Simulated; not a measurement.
# C6H5F (fluorobenzene) at MP2/6-31G(d) (spherical functions)

Aim: the vertical ionisation energy of C6H5F (fluorobenzene) at MP2/6-31G* (spherical functions), from 2 runs. 

The results are computed with an electronic-structure code.

38 further runs of the same task are left out: 38 set aside as unsound or not needed. Runs told in other sessions of the task aren't counted.

## Step 1: The structure to begin with

C6H5F has 12 atoms, charge 0, and is taken as a singlet. SMILES: `Fc1ccccc1`. The shape is that of a PBE0-D4/def2-TZVP optimisation.

Bond lengths: F1–C2 1.340 Å, C2–C3 1.381 Å, C3–C4 1.387 Å, C4–C5 1.387 Å, C5–C6 1.387 Å, C2–C7 1.381 Å, C6–C7 1.387 Å, C3–H8 1.083 Å, C4–H9 1.084 Å, C5–H10 1.083 Å, C6–H11 1.084 Å, C7–H12 1.083 Å. Some angles: F1–C2–C3 118.9°, F1–C2–C7 118.9°, C3–C2–C7 122.3°, C2–C3–C4 118.5°, C3–C4–C5 120.5°, C4–C5–C6 119.8°, C5–C6–C7 120.5°, C2–C7–C6 118.5°, C2–C3–H8 119.6°, C4–C3–H8 121.9°.

## Step 2: The energy at MP2/6-31G(d) (spherical functions)

input.yaml

```yaml
crystal:
  periodic: [false, false, false]
  atoms:
    - {symbol: F, position_ang: [0.373400, -2.651880, -0.049000]}
    - {symbol: C, position_ang: [0.186660, -1.325620, -0.024490]}
    - {symbol: C, position_ang: [-0.745470, -0.799820, 0.848530]}
    - {symbol: C, position_ang: [-0.932320, 0.574350, 0.867240]}
    - {symbol: C, position_ang: [-0.196600, 1.396240, 0.025800]}
    - {symbol: C, position_ang: [0.733120, 0.840420, -0.841100]}
    - {symbol: C, position_ang: [0.932970, -0.531670, -0.873120]}
    - {symbol: H, position_ang: [-1.307140, -1.462390, 1.495210]}
    - {symbol: H, position_ang: [-1.659890, 1.003340, 1.546360]}
    - {symbol: H, position_ang: [-0.347620, 2.468730, 0.045610]}
    - {symbol: H, position_ang: [1.310500, 1.477900, -1.500520]}
    - {symbol: H, position_ang: [1.652380, -0.989580, -1.540520]}
basis:
  gaussian:
    orbitals: 6-31G_st_-spherical.json
correlation:
  method: mp2
  frozen_orbitals: {C: 1, F: 1, H: 0}
accuracy: high
```

The basis set 6-31G* is read from a file made from the Basis Set Exchange's data (not shown).

Command:

```bash
$ dft run input.yaml --threads 1 --pin off --max-ram 3480MiB --events-out events.jsonl --progress --plain --runs-dir runs
```

What it wrote:

```text
Warning: RAYON_NUM_THREADS=1 ignored (pool sized by the plan → 1); use --threads N
Functional definition: HF
  name "HF"
  exchange = exact_x
  correlation = 0
2657 factors; integrals over basis functions are off by at most 3.4e-9 eV
mean field evaluation 1: about -8964.4289 eV, gradient 3.2e1 eV
mean field evaluation 2: about -8964.5751 eV, gradient 3.2e1 eV
mean field evaluation 4: about -8967.5298 eV, gradient 4.6e0 eV
mean field evaluation 8: about -8967.5885 eV, gradient 1.6e-4 eV
mean field -8967.58845828 eV, -329.5527973920 hartree, gradient 2.3e-8 eV, S^2 0.000000; 0 other end points of the search recorded, 0 dependent functions left out; unrestricted orbitals would lower it
mean field evaluation 16: about -8967.6570 eV, gradient 4.4e-2 eV
7 core orbitals not correlated: weight in the atoms' cores, before any rotation towards them, 1.000 or more for the frozen orbitals, at most 0.000 for the correlated occupied ones
reference -8967.58845828 eV, -329.5527973920 hartree; 18, 18 occupied and 83, 83 virtual orbitals, 2657 factors
second order -24.82298750 eV of doubles, -0.00000000 eV of singles
Total energy: -8992.41144578 eV, -330.4650253571 hartree
```

It took 5.7 s on 1 thread of Intel Xeon 6975P-C (Granite Rapids), shared host; peak memory 0.39 GiB.

## Step 3: The doublet cation

molecule.yaml

```yaml
crystal:
  periodic: [false, false, false]
  atoms:
    - symbol: F
      position_ang: [0.373400, -2.651880, -0.049000]
    - symbol: C
      position_ang: [0.186660, -1.325620, -0.024490]
    - symbol: C
      position_ang: [-0.745470, -0.799820, 0.848530]
    - symbol: C
      position_ang: [-0.932320, 0.574350, 0.867240]
    - symbol: C
      position_ang: [-0.196600, 1.396240, 0.025800]
    - symbol: C
      position_ang: [0.733120, 0.840420, -0.841100]
    - symbol: C
      position_ang: [0.932970, -0.531670, -0.873120]
    - symbol: H
      position_ang: [-1.307140, -1.462390, 1.495210]
    - symbol: H
      position_ang: [-1.659890, 1.003340, 1.546360]
    - symbol: H
      position_ang: [-0.347620, 2.468730, 0.045610]
    - symbol: H
      position_ang: [1.310500, 1.477900, -1.500520]
    - symbol: H
      position_ang: [1.652380, -0.989580, -1.540520]
basis:
  gaussian: {orbitals: 6-31G_st_-spherical.json}
total_charge: 1
magnetization: {spin_polarized: true, initial_magnetization: 1}
correlation: {method: mp2, frozen_orbitals: {C: 1, F: 1, H: 0}}
accuracy: high
```

The basis set 6-31G* is read from a file made from the Basis Set Exchange's data (not shown).

Command:

```bash
$ dft run molecule.yaml --threads 1 --pin off --max-ram 3480MiB --events-out events.jsonl --progress --plain --runs-dir runs
```

What it wrote:

```text
Warning: RAYON_NUM_THREADS=1 ignored (pool sized by the plan → 1); use --threads N
[... 4 set-up lines as earlier in the session ...]
2656 factors; integrals over basis functions are off by at most 3.5e-9 eV
mean field evaluation 1: about -8955.6308 eV, gradient 2.7e1 eV
mean field evaluation 2: about -8955.6364 eV, gradient 2.7e1 eV
mean field evaluation 4: about -8959.4566 eV, gradient 3.7e0 eV
mean field evaluation 8: about -8959.5754 eV, gradient 2.4e-1 eV
mean field evaluation 16: about -8959.5965 eV, gradient 6.9e-2 eV
mean field evaluation 32: about -8959.5970 eV, gradient 2.4e-5 eV
mean field evaluation 64: about -8959.5150 eV, gradient 1.9e0 eV
mean field -8959.60391957 eV, -329.2593710066 hartree, gradient 2.6e-8 eV, S^2 0.868493; 6 other end points of the search recorded, 0 dependent functions left out
7 core orbitals not correlated: weight in the atoms' cores, before any rotation towards them, 1.000 or more for the frozen orbitals, at most 0.000 for the correlated occupied ones
reference -8959.60391957 eV, -329.2593710066 hartree; 18, 17 occupied and 83, 84 virtual orbitals, 2656 factors
second order -23.56869725 eV of doubles, -0.00000000 eV of singles
Total energy: -8983.17261682 eV, -330.1255046550 hartree
```

It took 20 s on 1 thread of Intel Xeon 6975P-C (Granite Rapids), shared host; peak memory 0.49 GiB.

## Step 4: Results

At MP2/6-31G* (spherical functions), 7 core orbitals frozen:

```
                                                   quantity          value
                                singlet C6H5F: total energy  -330.46503 Eh
 singlet C6H5F: correlation energy (7 core orbitals frozen)     -912.2 mEh
                               doublet cation: total energy  -330.12550 Eh
doublet cation: correlation energy (7 core orbitals frozen)     -866.1 mEh
          doublet cation: ⟨S²⟩ of the reference determinant          0.868
         vertical ionisation energy (to the doublet cation)       9.239 eV
```

The vertical ionisation energy comes to 9.24 eV (213 kcal/mol). The restricted solution (singlet C6H5F) is unstable to spin breaking: an unrestricted one lies lower. ⟨S²⟩ (doublet cation) is 0.87 where a pure doublet has 0.75: the reference is spin-contaminated.
